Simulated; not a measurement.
# Be2ZnTe3: a trial structure relaxed, part 3 of 3

Where does this trial cell of Be2ZnTe3 go when cell and atoms are let free?

DFT PBE, scalar-relativistic, plane waves, PAW. Earlier steps stand in the parts before.

**5. Changed: xc pbesol, lower_state_search light, scf.algorithm direct_min, ecutwfc left out**

Contents of input.yaml:

```yaml
crystal:
  lattice:
    - [3.8696896651, 0.0, 0.0]
    - [-1.9348448326, 3.3512495548, 0.0]
    - [0.0, 0.0, 9.6452346336]
  atoms:
    - { symbol: Be, position: [0.6666666667, 0.3333333333, 0.8335847685] }
    - { symbol: Be, position: [0.3333333333, 0.6666666667, 0.1664152315] }
    - { symbol: Zn, position: [0.0, 0.0, 0.5] }
    - { symbol: Te, position: [0.3333333333, 0.6666666667, 0.6880690724] }
    - { symbol: Te, position: [0.6666666667, 0.3333333333, 0.3119309276] }
    - { symbol: Te, position: [0.0, 0.0, 0.0] }
kpoints:
  mp_grid: { grid: [12, 12, 4] }
hamiltonian:
  xc: pbesol
scf:
  occupations: { method: gaussian, width: 0.1 }
  lower_state_search: light
  algorithm: direct_min
output:
  forces: true
  eigenvalues: true
  stress: true
```

The run is started by

```sh
$ dft run input.yaml --threads 1 --pin off --max-ram 2560MiB --backend cpu --events-out ev --progress --plain --runs-dir out
```

Output, cut to the lines that bear on the results:

```text
Warning: RAYON_NUM_THREADS=1 ignored (pool sized by the plan → 1); use --threads N
[...]
Pseudopotentials: kind: paw
Pseudopotential: Be, paw, valence charge 2, recommended cutoff 420 eV (normal), Be.paw
Pseudopotential: Zn, paw, valence charge 12, recommended cutoff 420 eV (normal), Zn.paw
Pseudopotential: Te, paw, valence charge 16, recommended cutoff 420 eV (normal), Te.paw
Functional definition: PBEsol
[...]
Crystal: 6 atoms, lattice volume = 125.082 Å³
[...]
  atom   3  Zn     0.00000000    -0.00000000     0.00000000
  atom   4  Te    -0.00000000    -0.00000000    -0.10152634
  atom   5  Te     0.00000000     0.00000000     0.10152634
  atom   6  Te    -0.00000000    -0.00000000     0.00000000
[...]
--- Stress (GPa, compression-positive) ---
       -2.596221      -0.000000      -0.000000
       -0.000000      -2.596221      -0.000000
       -0.000000      -0.000000      -2.740811
  P = ⅓ Tr σ = -2.6444 GPa (-26.444 kbar)
--- Band table (eV; the first three rows and the last of 69) ---
[...]
```

It took 36 s on 1 thread of Intel Xeon Platinum 8488C (Sapphire Rapids), shared host; peak memory 1 GiB.

```tsv
run	ending	energy change	pressure (GPa)	gap (eV)	force (eV/Å)	cycles	time
step 4	converged	-	0.0	0.00	0.00	-	69 s
variant	converged	not comparable	-2.6	0.00	0.10	6	36 s
```

Total energies don't compare across a change of functional; the pressure goes from 0.0 to -2.6 GPa and the largest force goes from 0.00 to 0.10 eV/Å. 

**6. Outcome**

What follows sums up all 3 parts. Changes of volume or cell count from the first structure of part 1.

```
                              quantity                                                                       value
symmetry at the end (tolerance 0.05 Å)                                                 space group P-3m1 (No. 164)
                     conventional cell  a = 3.870 Å, b = 3.870 Å, c = 9.645 Å, α = 90.00°, β = 90.00°, γ = 120.00°
                                volume                                                               20.85 Å³/atom
              energy over the elements                                                               +0.05 eV/atom
                       gap on the mesh                                                                none (metal)
```

The space group P-3m1 (No. 164) is kept, and the volume per atom shrinks by 5.8 % from the first guess. The formation energy of this structure is too near zero to say whether it is bound against the elements. No finished test with a distortion of lower symmetry is shown, so the end may be a saddle point. The runs treat Te without spin-orbit coupling.
